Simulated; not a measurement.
# GaRuC4N4: one candidate of a structure search, part 3 of 3

Where does this trial cell of GaRuC4N4 go when cell and atoms are let free?

DFT PBE, scalar-relativistic, plane waves, PAW. Earlier steps stand in the parts before.

### 6 A look at that input

The program finished normally, with warnings (band table not solved further, forces under tetrahedra). Its log warns: «relax: with tetrahedron occupations the Hellmann–Feynman forces and the energy need not agree along the walk (scf.occupations.method in the input reference ...»

Look at the input: total_charge is 1. With this charge the calculation describes a differently charged system.

The way back: delete total_charge (the default then holds).

| run | ending | energy change | pressure (GPa) | gap (eV) | abs. moment (μB) | force (eV/Å) | cycles | time |
| --- | --- | --- | --- | --- | --- | --- | --- | --- |
| step 4 | converged | - | 0.0 | 0.85 | 3.04 | 0.01 | - | 63 s |
| altered | converged | not comparable | 0.0 | 0.00 | 2.03 | 0.00 | 49 | 64 s |

A change of charge puts the total energy on another scale; the Fermi level moves into a band, so no gap parts filled from empty levels (it was 0.85 eV), the absolute moment goes from 3.04 to 2.03 μB and the final volume goes from 213.33 to 209.48 Å³. The smearing changed too.

### 7 Outcome

The summary covers parts 1 to 3. Changes of volume or cell count from the first structure of part 1.

| quantity | value |
| --- | --- |
| symmetry at the end (tolerance 0.02 Å) | space group P-43m (No. 215) |
| conventional cell | a = 5.975 Å, b = 5.975 Å, c = 5.975 Å, α = 90.00°, β = 90.00°, γ = 90.00° |
| volume | 21.33 Å³/atom |
| energy over the elements (uncorrected; H, N, O, F and Cl as molecules) | +0.59 eV/atom |
| gap on the mesh | 0.85 eV |
| total moment | 3.00 μB/cell |

The space group P-43m (No. 215) is kept, and the volume per atom grows by 7.5 % from the first guess. The formation energy is positive, so the separate elements lie lower. No finished test with a distortion of lower symmetry is shown, so the end may be a saddle point. Other magnetic orders were not searched.

In a charged cell the pressure and stress hold a term of the neutralising background, so they aren't those of the solid.

Cost: 4 of the runs behind this (inputs of 10 atoms) took 9.6 to 64 s of wall time each, on one thread of AMD EPYC 9R45 (Zen 5). For example: PBE single point, 9.6 s; PBE cell relaxation (2 runs), 27 to 63 s each. Launch command: `dft run input.yaml --threads 1 --pin off --max-ram 2560MiB --backend cpu --events-out ev --progress --plain --runs-dir out`. This isn't a like-for-like benchmark. The hosts were shared, and the program was a development build.
